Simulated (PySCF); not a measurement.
# Solver options tried on Sr, part 3 of 3

PySCF 2.14.0; each run moves one setting of the base script, with the edits that it forces. The steps go on from the part before.

### 5 Convergence threshold 0.001 hartree

Edit 3 changes convergence threshold: default → 0.001 hartree.

File input.py:

```python
from pyscf import gto, scf, mcscf

mol = gto.M(
    atom='Sr 0 0 0',
    basis='x2c-tzvpall',
    charge=0,
    spin=0,
    verbose=4,
)
mf = scf.RHF(mol)
mf = mf.sfx2c1e()
mf.conv_tol = 0.001
mf.kernel()
mc = mcscf.CASCI(mf, 5, 4)
mc.kernel()
mc.analyze()
mf.dip_moment()
print('orbital energies (hartree):', mf.mo_energy[..., max(0, mol.nelec[1]-3):mol.nelec[0]+3].round(4))
```

On the command line:

```bash
OMP_NUM_THREADS=1 python input.py
```

Standard output:

```text
[... 19 set-up lines left out, the same as in an earlier log ...]
******** <class 'pyscf.x2c.sfx2c1e.sfX2C1eRHF'> ********
method = sfX2C1eRHF
[... 7 set-up lines left out, the same as in an earlier log ...]
SCF conv_tol = 0.001
[... 8 set-up lines left out, the same as in an earlier log ...]
Set gradient conv threshold to 0.0316228
[... 1 set-up line left out, the same as in an earlier log ...]
init E= -3177.33952961785
  HOMO = -0.179027343691125  LUMO = 0.0248049262041867  gap/eV = 5.54656
cycle= 1 E= -3177.34831921977  delta_E= -0.00879  |g|= 0.00854  |ddm|= 0.298
  HOMO = -0.180643822448708  LUMO = 0.023442769420385  gap/eV = 5.55348
cycle= 2 E= -3177.34835214898  delta_E= -3.29e-05  |g|= 0.002  |ddm|= 0.0686
  HOMO = -0.181050206327573  LUMO = 0.0230079613017866  gap/eV = 5.55271
Extra cycle  E= -3177.34835525295  delta_E= -3.1e-06  |g|= 0.0007  |ddm|= 0.0202
converged SCF energy = -3177.34835525295

******** <class 'pyscf.mcscf.casci.CASCI'> ********
CAS (2e+2e, 5o), ncore = 17, nvir = 41
natorb = False
canonicalization = True
sorting_mo_energy = False
******** <class 'pyscf.fci.direct_spin1.FCISolver'> ********
max. cycles = 200
conv_tol = 1e-08
davidson only = False
linear dependence = 1e-12
level shift = 0.001
max iter space = 12
nroots = 1
pspace_size = 400
spin = None
Density matrix diagonal elements [1.99999233 1.9094672  0.03017941 0.03018564 0.03017542]
CASCI converged
CASCI E = -3177.35874941460  E(CI) = -4.38305247819108  S^2 = 0.0000000
Natural occ [1.99999433 1.9094672  0.03019185 0.03019185 0.03015477]
Natural orbital (expansion on meta-Lowdin AOs) in CAS space
               #1        #2        #3        #4        #5
0 Sr 1s          0.00000   0.00017   0.00000   0.00000  -0.00000
0 Sr 2s          0.00000   0.00099   0.00000  -0.00000  -0.00000
0 Sr 3s          0.00000   0.00180   0.00000  -0.00000  -0.00000
0 Sr 4s          0.00000   0.00380   0.00000  -0.00000   0.00000
0 Sr 5s         -0.00000  -0.99958  -0.00000  -0.00000   0.00000
0 Sr 6s          0.00000  -0.02466   0.00000  -0.00000   0.00000
0 Sr 7s          0.00000  -0.01419   0.00000  -0.00000   0.00000
0 Sr 8s         -0.00000   0.00421  -0.00000   0.00000  -0.00000
0 Sr 2px         0.00002  -0.00000   0.00000  -0.00000  -0.00000
0 Sr 2py        -0.00001  -0.00000   0.00000  -0.00000   0.00000
0 Sr 2pz        -0.00001  -0.00000  -0.00001  -0.00000   0.00000
0 Sr 3px         0.00121   0.00000   0.00000  -0.00004  -0.00005
0 Sr 3py        -0.00100   0.00000   0.00003  -0.00004   0.00004
0 Sr 3pz        -0.00045  -0.00000  -0.00006  -0.00002   0.00002
0 Sr 4px         0.74073  -0.00000  -0.00007   0.00141   0.00081
0 Sr 4py        -0.61407   0.00000  -0.00092   0.00138  -0.00067
0 Sr 4pz        -0.27244   0.00000   0.00189   0.00073  -0.00030
0 Sr 5px         0.00138  -0.00000   0.03050  -0.62258  -0.68730
0 Sr 5py        -0.00115   0.00000   0.40658  -0.60907   0.56977
0 Sr 5pz        -0.00051   0.00000  -0.83347  -0.31990   0.25279
0 Sr 6px        -0.00208  -0.00000   0.01002  -0.20456  -0.22583
0 Sr 6py         0.00172  -0.00000   0.13359  -0.20013   0.18721
0 Sr 6pz         0.00076   0.00000  -0.27386  -0.10511   0.08306
0 Sr 7px        -0.00076   0.00000  -0.00706   0.14413   0.15911
0 Sr 7py         0.00063  -0.00000  -0.09412   0.14100  -0.13190
0 Sr 7pz         0.00028  -0.00000   0.19295   0.07406  -0.05852
0 Sr 3dxy        0.00000   0.00000   0.00000  -0.00000   0.00000
0 Sr 3dyz        0.00000  -0.00000  -0.00000  -0.00000   0.00000
0 Sr 3dz^2       0.00000  -0.00000   0.00000   0.00000   0.00000
0 Sr 3dxz       -0.00000   0.00000  -0.00000   0.00000  -0.00000
0 Sr 3dx2-y2     0.00000  -0.00000  -0.00000  -0.00000  -0.00000
0 Sr 4dxy        0.00000  -0.00000   0.00000  -0.00000  -0.00000
0 Sr 4dyz       -0.00000   0.00000  -0.00000  -0.00000  -0.00000
0 Sr 4dz^2       0.00000   0.00000  -0.00000  -0.00000   0.00000
0 Sr 4dxz       -0.00000   0.00000  -0.00000   0.00000   0.00000
0 Sr 4dx2-y2    -0.00000   0.00000  -0.00000  -0.00000   0.00000
0 Sr 5dxy        0.00000   0.00000   0.00000   0.00000   0.00000
0 Sr 5dyz       -0.00000  -0.00000   0.00000   0.00000   0.00000
0 Sr 5dz^2      -0.00000  -0.00000   0.00000   0.00000  -0.00000
0 Sr 5dxz        0.00000  -0.00000   0.00000  -0.00000  -0.00000
0 Sr 5dx2-y2     0.00000  -0.00000   0.00000  -0.00000  -0.00000
0 Sr 6dxy        0.00000  -0.00000   0.00000  -0.00000  -0.00000
0 Sr 6dyz       -0.00000   0.00000   0.00000   0.00000   0.00000
0 Sr 6dz^2       0.00000   0.00000  -0.00000   0.00000  -0.00000
0 Sr 6dxz       -0.00000   0.00000  -0.00000   0.00000   0.00000
0 Sr 6dx2-y2    -0.00000   0.00000   0.00000  -0.00000  -0.00000
0 Sr 7dxy        0.00000  -0.00000   0.00000  -0.00000  -0.00000
0 Sr 7dyz       -0.00000   0.00000   0.00000   0.00000   0.00000
0 Sr 7dz^2       0.00000   0.00000  -0.00000  -0.00000  -0.00000
0 Sr 7dxz       -0.00000   0.00000  -0.00000   0.00000   0.00000
0 Sr 7dx2-y2    -0.00000   0.00000   0.00000  -0.00000  -0.00000
0 Sr 8dxy       -0.00000   0.00000  -0.00000  -0.00000  -0.00000
0 Sr 8dyz        0.00000  -0.00000  -0.00000  -0.00000  -0.00000
0 Sr 8dz^2      -0.00000  -0.00000   0.00000   0.00000   0.00000
0 Sr 8dxz       -0.00000  -0.00000   0.00000  -0.00000  -0.00000
0 Sr 8dx2-y2     0.00000  -0.00000  -0.00000   0.00000   0.00000
0 Sr 4f-3        0.00000   0.00000   0.00000   0.00000  -0.00000
0 Sr 4f-2       -0.00000  -0.00000  -0.00000  -0.00000   0.00000
0 Sr 4f-1       -0.00000  -0.00000  -0.00000   0.00000   0.00000
0 Sr 4f+0        0.00000  -0.00000  -0.00000   0.00000  -0.00000
0 Sr 4f+1        0.00000  -0.00000   0.00000  -0.00000  -0.00000
0 Sr 4f+2        0.00000   0.00000   0.00000   0.00000   0.00000
0 Sr 4f+3       -0.00000   0.00000   0.00000  -0.00000   0.00000
<mo_coeff-mcscf|mo_coeff-hf>  1      1        1.00000000
<mo_coeff-mcscf|mo_coeff-hf>  2      2        1.00000000
<mo_coeff-mcscf|mo_coeff-hf>  3      3        0.98411359
<mo_coeff-mcscf|mo_coeff-hf>  4      5        0.95586902
<mo_coeff-mcscf|mo_coeff-hf>  5      4        0.94013257
<mo_coeff-mcscf|mo_coeff-hf>  6      6        1.00000000
<mo_coeff-mcscf|mo_coeff-hf>  7      7        0.82655705
<mo_coeff-mcscf|mo_coeff-hf>  7      8        0.53862309
<mo_coeff-mcscf|mo_coeff-hf>  8      9        0.91336640
<mo_coeff-mcscf|mo_coeff-hf>  9      7       -0.55718753
<mo_coeff-mcscf|mo_coeff-hf>  9      8        0.74193588
<mo_coeff-mcscf|mo_coeff-hf>  10     10       0.62239538
<mo_coeff-mcscf|mo_coeff-hf>  10     11       0.70667277
<mo_coeff-mcscf|mo_coeff-hf>  11     12       0.75617070
<mo_coeff-mcscf|mo_coeff-hf>  11     14       0.63605277
<mo_coeff-mcscf|mo_coeff-hf>  12     10       0.77790717
<mo_coeff-mcscf|mo_coeff-hf>  12     11      -0.60456024
<mo_coeff-mcscf|mo_coeff-hf>  13     12      -0.50498883
<mo_coeff-mcscf|mo_coeff-hf>  13     13      -0.51446706
<mo_coeff-mcscf|mo_coeff-hf>  13     14       0.68851213
<mo_coeff-mcscf|mo_coeff-hf>  14     13       0.78126495
<mo_coeff-mcscf|mo_coeff-hf>  15     15       1.00000000
<mo_coeff-mcscf|mo_coeff-hf>  16     16       0.99999143
<mo_coeff-mcscf|mo_coeff-hf>  17     17       0.99999143
<mo_coeff-mcscf|mo_coeff-hf>  18     18       1.00000000
<mo_coeff-mcscf|mo_coeff-hf>  19     19       1.00000000
<mo_coeff-mcscf|mo_coeff-hf>  20     20       1.00000000
<mo_coeff-mcscf|mo_coeff-hf>  21     21       1.00000000
<mo_coeff-mcscf|mo_coeff-hf>  22     22       1.00000000
<mo_coeff-mcscf|mo_coeff-hf>  23     23      -0.48535004
<mo_coeff-mcscf|mo_coeff-hf>  23     25       0.83430391
<mo_coeff-mcscf|mo_coeff-hf>  24     23       0.51308273
<mo_coeff-mcscf|mo_coeff-hf>  24     25       0.47387827
<mo_coeff-mcscf|mo_coeff-hf>  24     27       0.67570331
<mo_coeff-mcscf|mo_coeff-hf>  25     23      -0.42601078
<mo_coeff-mcscf|mo_coeff-hf>  25     24       0.85031976
<mo_coeff-mcscf|mo_coeff-hf>  26     23      -0.56502487
<mo_coeff-mcscf|mo_coeff-hf>  26     27       0.69011094
<mo_coeff-mcscf|mo_coeff-hf>  27     26       0.94784734
<mo_coeff-mcscf|mo_coeff-hf>  28     28       0.99999985
<mo_coeff-mcscf|mo_coeff-hf>  29     29       0.81347906
<mo_coeff-mcscf|mo_coeff-hf>  29     31      -0.42807192
<mo_coeff-mcscf|mo_coeff-hf>  30     30       0.63336530
<mo_coeff-mcscf|mo_coeff-hf>  30     32      -0.57354507
<mo_coeff-mcscf|mo_coeff-hf>  31     30       0.50569699
<mo_coeff-mcscf|mo_coeff-hf>  31     31       0.80326485
<mo_coeff-mcscf|mo_coeff-hf>  32     32      -0.50228667
<mo_coeff-mcscf|mo_coeff-hf>  32     33       0.80726088
<mo_coeff-mcscf|mo_coeff-hf>  33     30       0.50312751
<mo_coeff-mcscf|mo_coeff-hf>  33     32       0.64049749
<mo_coeff-mcscf|mo_coeff-hf>  33     33       0.45491257
<mo_coeff-mcscf|mo_coeff-hf>  34     34      -0.50228221
<mo_coeff-mcscf|mo_coeff-hf>  34     36       0.79373981
<mo_coeff-mcscf|mo_coeff-hf>  35     34       0.84852986
<mo_coeff-mcscf|mo_coeff-hf>  36     35       0.86240275
<mo_coeff-mcscf|mo_coeff-hf>  36     36       0.47807097
<mo_coeff-mcscf|mo_coeff-hf>  37     40       0.70972322
<mo_coeff-mcscf|mo_coeff-hf>  37     41       0.61362425
<mo_coeff-mcscf|mo_coeff-hf>  38     37      -0.66155078
<mo_coeff-mcscf|mo_coeff-hf>  38     38       0.71650815
<mo_coeff-mcscf|mo_coeff-hf>  39     40      -0.44820846
<mo_coeff-mcscf|mo_coeff-hf>  39     41       0.76521967
<mo_coeff-mcscf|mo_coeff-hf>  40     37       0.69916588
<mo_coeff-mcscf|mo_coeff-hf>  40     38       0.50335522
<mo_coeff-mcscf|mo_coeff-hf>  40     40      -0.42362185
<mo_coeff-mcscf|mo_coeff-hf>  41     39       0.93109565
<mo_coeff-mcscf|mo_coeff-hf>  42     42       0.61599292
<mo_coeff-mcscf|mo_coeff-hf>  42     45       0.56783717
<mo_coeff-mcscf|mo_coeff-hf>  43     46       0.50922615
<mo_coeff-mcscf|mo_coeff-hf>  43     47       0.67225510
<mo_coeff-mcscf|mo_coeff-hf>  44     42      -0.45207030
<mo_coeff-mcscf|mo_coeff-hf>  44     43       0.61235845
<mo_coeff-mcscf|mo_coeff-hf>  44     44      -0.61147594
<mo_coeff-mcscf|mo_coeff-hf>  45     43      -0.59185684
<mo_coeff-mcscf|mo_coeff-hf>  45     45       0.60453927
<mo_coeff-mcscf|mo_coeff-hf>  46     44       0.40785846
<mo_coeff-mcscf|mo_coeff-hf>  46     46       0.64317228
<mo_coeff-mcscf|mo_coeff-hf>  46     48      -0.44645219
<mo_coeff-mcscf|mo_coeff-hf>  47     46      -0.48475099
<mo_coeff-mcscf|mo_coeff-hf>  47     47       0.68363121
<mo_coeff-mcscf|mo_coeff-hf>  48     42      -0.52571913
<mo_coeff-mcscf|mo_coeff-hf>  48     44       0.46927397
<mo_coeff-mcscf|mo_coeff-hf>  48     48       0.63406676
<mo_coeff-mcscf|mo_coeff-hf>  49     50       0.95259270
<mo_coeff-mcscf|mo_coeff-hf>  50     49       0.97816044
<mo_coeff-mcscf|mo_coeff-hf>  51     51       0.97442422
<mo_coeff-mcscf|mo_coeff-hf>  52     52       0.99999985
<mo_coeff-mcscf|mo_coeff-hf>  53     53       0.56620795
<mo_coeff-mcscf|mo_coeff-hf>  53     54       0.67235506
<mo_coeff-mcscf|mo_coeff-hf>  53     55      -0.41594903
<mo_coeff-mcscf|mo_coeff-hf>  54     54       0.53165688
<mo_coeff-mcscf|mo_coeff-hf>  54     55       0.77524567
<mo_coeff-mcscf|mo_coeff-hf>  55     53       0.78697041
<mo_coeff-mcscf|mo_coeff-hf>  55     55       0.46510621
<mo_coeff-mcscf|mo_coeff-hf>  56     56      -0.58061714
<mo_coeff-mcscf|mo_coeff-hf>  56     57       0.78942485
<mo_coeff-mcscf|mo_coeff-hf>  57     56       0.76245465
<mo_coeff-mcscf|mo_coeff-hf>  57     57       0.49487044
<mo_coeff-mcscf|mo_coeff-hf>  58     59       0.82812930
<mo_coeff-mcscf|mo_coeff-hf>  58     61       0.42036206
<mo_coeff-mcscf|mo_coeff-hf>  59     58      -0.44320789
<mo_coeff-mcscf|mo_coeff-hf>  59     60       0.65580519
<mo_coeff-mcscf|mo_coeff-hf>  59     62       0.60137654
<mo_coeff-mcscf|mo_coeff-hf>  60     58       0.62269027
<mo_coeff-mcscf|mo_coeff-hf>  60     60       0.63237762
<mo_coeff-mcscf|mo_coeff-hf>  61     59      -0.44420064
<mo_coeff-mcscf|mo_coeff-hf>  61     61       0.71483080
<mo_coeff-mcscf|mo_coeff-hf>  61     62       0.45951180
<mo_coeff-mcscf|mo_coeff-hf>  62     58       0.56104971
<mo_coeff-mcscf|mo_coeff-hf>  62     62       0.62892946
<mo_coeff-mcscf|mo_coeff-hf>  63     63       1.00000000
** Largest CI components **
  [alpha occ-orbitals] [beta occ-orbitals]            CI coefficient
  [0 1]                [0 1]                           0.977103207539
  [0 2]                [0 2]                          -0.122830622389
  [0 3]                [0 3]                          -0.122844945069
  [0 4]                [0 4]                          -0.122821433524
 ** Mulliken pop on meta-lowdin orthogonal AOs  **
 ** Mulliken pop  **
pop of  0 Sr 1s           2.00000
pop of  0 Sr 2s           2.00000
pop of  0 Sr 3s           2.00000
pop of  0 Sr 4s           1.99999
pop of  0 Sr 5s           1.90789
pop of  0 Sr 6s           0.00117
pop of  0 Sr 7s           0.00039
pop of  0 Sr 8s           0.00003
pop of  0 Sr 2px          2.00000
pop of  0 Sr 2py          2.00000
pop of  0 Sr 2pz          2.00000
pop of  0 Sr 3px          2.00000
pop of  0 Sr 3py          2.00000
pop of  0 Sr 3pz          2.00000
pop of  0 Sr 4px          1.99997
pop of  0 Sr 4py          1.99997
pop of  0 Sr 4pz          1.99997
pop of  0 Sr 5px          0.02599
pop of  0 Sr 5py          0.02599
pop of  0 Sr 5pz          0.02601
pop of  0 Sr 6px          0.00282
pop of  0 Sr 6py          0.00282
pop of  0 Sr 6pz          0.00282
pop of  0 Sr 7px          0.00139
pop of  0 Sr 7py          0.00140
pop of  0 Sr 7pz          0.00140
pop of  0 Sr 3dxy         2.00000
pop of  0 Sr 3dyz         2.00000
pop of  0 Sr 3dz^2        2.00000
pop of  0 Sr 3dxz         2.00000
pop of  0 Sr 3dx2-y2      2.00000
pop of  0 Sr 4dxy         0.00000
pop of  0 Sr 4dyz         0.00000
pop of  0 Sr 4dz^2        0.00000
pop of  0 Sr 4dxz         0.00000
pop of  0 Sr 4dx2-y2      0.00000
pop of  0 Sr 5dxy         0.00000
pop of  0 Sr 5dyz         0.00000
pop of  0 Sr 5dz^2        0.00000
pop of  0 Sr 5dxz         0.00000
pop of  0 Sr 5dx2-y2      0.00000
pop of  0 Sr 6dxy         0.00000
pop of  0 Sr 6dyz         0.00000
pop of  0 Sr 6dz^2        0.00000
pop of  0 Sr 6dxz         0.00000
pop of  0 Sr 6dx2-y2      0.00000
pop of  0 Sr 7dxy         0.00000
pop of  0 Sr 7dyz         0.00000
pop of  0 Sr 7dz^2        0.00000
pop of  0 Sr 7dxz         0.00000
pop of  0 Sr 7dx2-y2      0.00000
pop of  0 Sr 8dxy         0.00000
pop of  0 Sr 8dyz         0.00000
pop of  0 Sr 8dz^2        0.00000
pop of  0 Sr 8dxz         0.00000
pop of  0 Sr 8dx2-y2      0.00000
pop of  0 Sr 4f-3         0.00000
pop of  0 Sr 4f-2         0.00000
pop of  0 Sr 4f-1         0.00000
pop of  0 Sr 4f+0         0.00000
pop of  0 Sr 4f+1         0.00000
pop of  0 Sr 4f+2         0.00000
pop of  0 Sr 4f+3         0.00000
 ** Mulliken atomic charges  **
charge of    0Sr =     -0.00000
Mulliken spin population analysis on meta-Lowdin AOs:
 ** Mulliken pop on meta-lowdin orthogonal AOs  **
 ** Mulliken pop  **
pop of  0 Sr 1s           0.00000
pop of  0 Sr 2s           0.00000
pop of  0 Sr 3s           0.00000
pop of  0 Sr 4s           0.00000
pop of  0 Sr 5s           0.00000
pop of  0 Sr 6s           0.00000
pop of  0 Sr 7s           0.00000
pop of  0 Sr 8s           0.00000
pop of  0 Sr 2px          0.00000
pop of  0 Sr 2py          0.00000
pop of  0 Sr 2pz          0.00000
pop of  0 Sr 3px          0.00000
pop of  0 Sr 3py          0.00000
pop of  0 Sr 3pz          0.00000
pop of  0 Sr 4px         -0.00000
pop of  0 Sr 4py          0.00000
pop of  0 Sr 4pz          0.00000
pop of  0 Sr 5px         -0.00000
pop of  0 Sr 5py          0.00000
pop of  0 Sr 5pz         -0.00000
pop of  0 Sr 6px          0.00000
pop of  0 Sr 6py          0.00000
pop of  0 Sr 6pz          0.00000
pop of  0 Sr 7px         -0.00000
pop of  0 Sr 7py         -0.00000
pop of  0 Sr 7pz         -0.00000
pop of  0 Sr 3dxy         0.00000
pop of  0 Sr 3dyz         0.00000
pop of  0 Sr 3dz^2        0.00000
pop of  0 Sr 3dxz         0.00000
pop of  0 Sr 3dx2-y2      0.00000
pop of  0 Sr 4dxy         0.00000
pop of  0 Sr 4dyz         0.00000
pop of  0 Sr 4dz^2       -0.00000
pop of  0 Sr 4dxz         0.00000
pop of  0 Sr 4dx2-y2     -0.00000
pop of  0 Sr 5dxy         0.00000
pop of  0 Sr 5dyz         0.00000
pop of  0 Sr 5dz^2       -0.00000
pop of  0 Sr 5dxz         0.00000
pop of  0 Sr 5dx2-y2     -0.00000
pop of  0 Sr 6dxy        -0.00000
pop of  0 Sr 6dyz        -0.00000
pop of  0 Sr 6dz^2        0.00000
pop of  0 Sr 6dxz         0.00000
pop of  0 Sr 6dx2-y2      0.00000
pop of  0 Sr 7dxy         0.00000
pop of  0 Sr 7dyz        -0.00000
pop of  0 Sr 7dz^2       -0.00000
pop of  0 Sr 7dxz        -0.00000
pop of  0 Sr 7dx2-y2      0.00000
pop of  0 Sr 8dxy        -0.00000
pop of  0 Sr 8dyz         0.00000
pop of  0 Sr 8dz^2        0.00000
pop of  0 Sr 8dxz        -0.00000
pop of  0 Sr 8dx2-y2      0.00000
pop of  0 Sr 4f-3        -0.00000
pop of  0 Sr 4f-2        -0.00000
pop of  0 Sr 4f-1        -0.00000
pop of  0 Sr 4f+0         0.00000
pop of  0 Sr 4f+1         0.00000
pop of  0 Sr 4f+2         0.00000
pop of  0 Sr 4f+3         0.00000
 ** Mulliken atomic charges  **
charge of    0Sr =     38.00000
spop of 0 Sr 1s         0.00000
spop of 0 Sr 2s         0.00000
spop of 0 Sr 3s         0.00000
spop of 0 Sr 4s         0.00000
spop of 0 Sr 5s         0.00000
spop of 0 Sr 6s         0.00000
spop of 0 Sr 7s         0.00000
spop of 0 Sr 8s         0.00000
spop of 0 Sr 2px        0.00000
spop of 0 Sr 2py        0.00000
spop of 0 Sr 2pz        0.00000
spop of 0 Sr 3px        0.00000
spop of 0 Sr 3py        0.00000
spop of 0 Sr 3pz        0.00000
spop of 0 Sr 4px       -0.00000
spop of 0 Sr 4py        0.00000
spop of 0 Sr 4pz        0.00000
spop of 0 Sr 5px       -0.00000
spop of 0 Sr 5py        0.00000
spop of 0 Sr 5pz       -0.00000
spop of 0 Sr 6px        0.00000
spop of 0 Sr 6py        0.00000
spop of 0 Sr 6pz        0.00000
spop of 0 Sr 7px       -0.00000
spop of 0 Sr 7py       -0.00000
spop of 0 Sr 7pz       -0.00000
spop of 0 Sr 3dxy       0.00000
spop of 0 Sr 3dyz       0.00000
spop of 0 Sr 3dz^2      0.00000
spop of 0 Sr 3dxz       0.00000
spop of 0 Sr 3dx2-y2    0.00000
spop of 0 Sr 4dxy       0.00000
spop of 0 Sr 4dyz       0.00000
spop of 0 Sr 4dz^2     -0.00000
spop of 0 Sr 4dxz       0.00000
spop of 0 Sr 4dx2-y2   -0.00000
spop of 0 Sr 5dxy       0.00000
spop of 0 Sr 5dyz       0.00000
spop of 0 Sr 5dz^2     -0.00000
spop of 0 Sr 5dxz       0.00000
spop of 0 Sr 5dx2-y2   -0.00000
spop of 0 Sr 6dxy      -0.00000
spop of 0 Sr 6dyz      -0.00000
spop of 0 Sr 6dz^2      0.00000
spop of 0 Sr 6dxz       0.00000
spop of 0 Sr 6dx2-y2    0.00000
spop of 0 Sr 7dxy       0.00000
spop of 0 Sr 7dyz      -0.00000
spop of 0 Sr 7dz^2     -0.00000
spop of 0 Sr 7dxz      -0.00000
spop of 0 Sr 7dx2-y2    0.00000
spop of 0 Sr 8dxy      -0.00000
spop of 0 Sr 8dyz       0.00000
spop of 0 Sr 8dz^2      0.00000
spop of 0 Sr 8dxz      -0.00000
spop of 0 Sr 8dx2-y2    0.00000
spop of 0 Sr 4f-3      -0.00000
spop of 0 Sr 4f-2      -0.00000
spop of 0 Sr 4f-1      -0.00000
spop of 0 Sr 4f+0       0.00000
spop of 0 Sr 4f+1       0.00000
spop of 0 Sr 4f+2       0.00000
spop of 0 Sr 4f+3       0.00000
Mulliken atomic spins:
spin of  0Sr =      0.00000
Dipole moment(X, Y, Z, Debye):  0.00000,  0.00000, -0.00000
orbital energies (hartree): [-1.0945 -1.0945 -0.1811  0.023   0.023   0.023 ]
```

Wall time 2.5 s (1 thread of Intel Xeon Platinum 8375C at 2.90GHz, shared host).

Outcome: E(SCF) = -3177.348355 Eh (no change), 2 cycles, E(CAS) − E(SCF) = -0.01039 Eh.

Natural occupations of the active orbitals: 2.00, 1.91, 0.03, 0.03, 0.03. All lie within 0.1 of a whole number.

### 6 All runs together

This closing draws on all 3 parts.

```
                                run  E(SCF) (hartree)  from base (eV)  cycles  gap (eV)                after the SCF
                               base      -3177.348356               0       6      5.55  CASCI correlation -0.284 eV
       smearing width 0.005 hartree      -3177.348356          0.0000       6       n/a                          n/a
            point-group symmetry on      -3177.348356          0.0000       6      5.55  CASCI correlation -0.284 eV
convergence threshold 0.001 hartree      -3177.348355          0.0000       2      5.55  CASCI correlation -0.283 eV
```

Wall time on 1 thread of Intel Xeon Platinum 8375C at 2.90GHz, shared host, start-up included: base 2.3 s; smearing width 0.005 hartree 2.5 s; point-group symmetry on 2.4 s; convergence threshold 0.001 hartree 2.5 s.

Distance from each run's final energy (log10 hartree) by cycle:

```
                         run  cycle 1  cycle 2  cycle 3  cycle 5  cycle 8  cycle 12
                        base     -4.4     -5.4     -6.3     -9.9     done      done
smearing width 0.005 hartree     -4.4     -5.4     -6.3     -9.9     done      done
     point-group symmetry on     -4.4     -5.4     -6.3     -9.9     done      done
```

In words: The SCF energy stays the same, to the digits that matter, with smearing width 0.005 hartree or point-group symmetry on or convergence threshold 0.001 hartree. With smearing width 0.005 hartree, point-group symmetry on the path hardly changes: 6 cycles against 6.
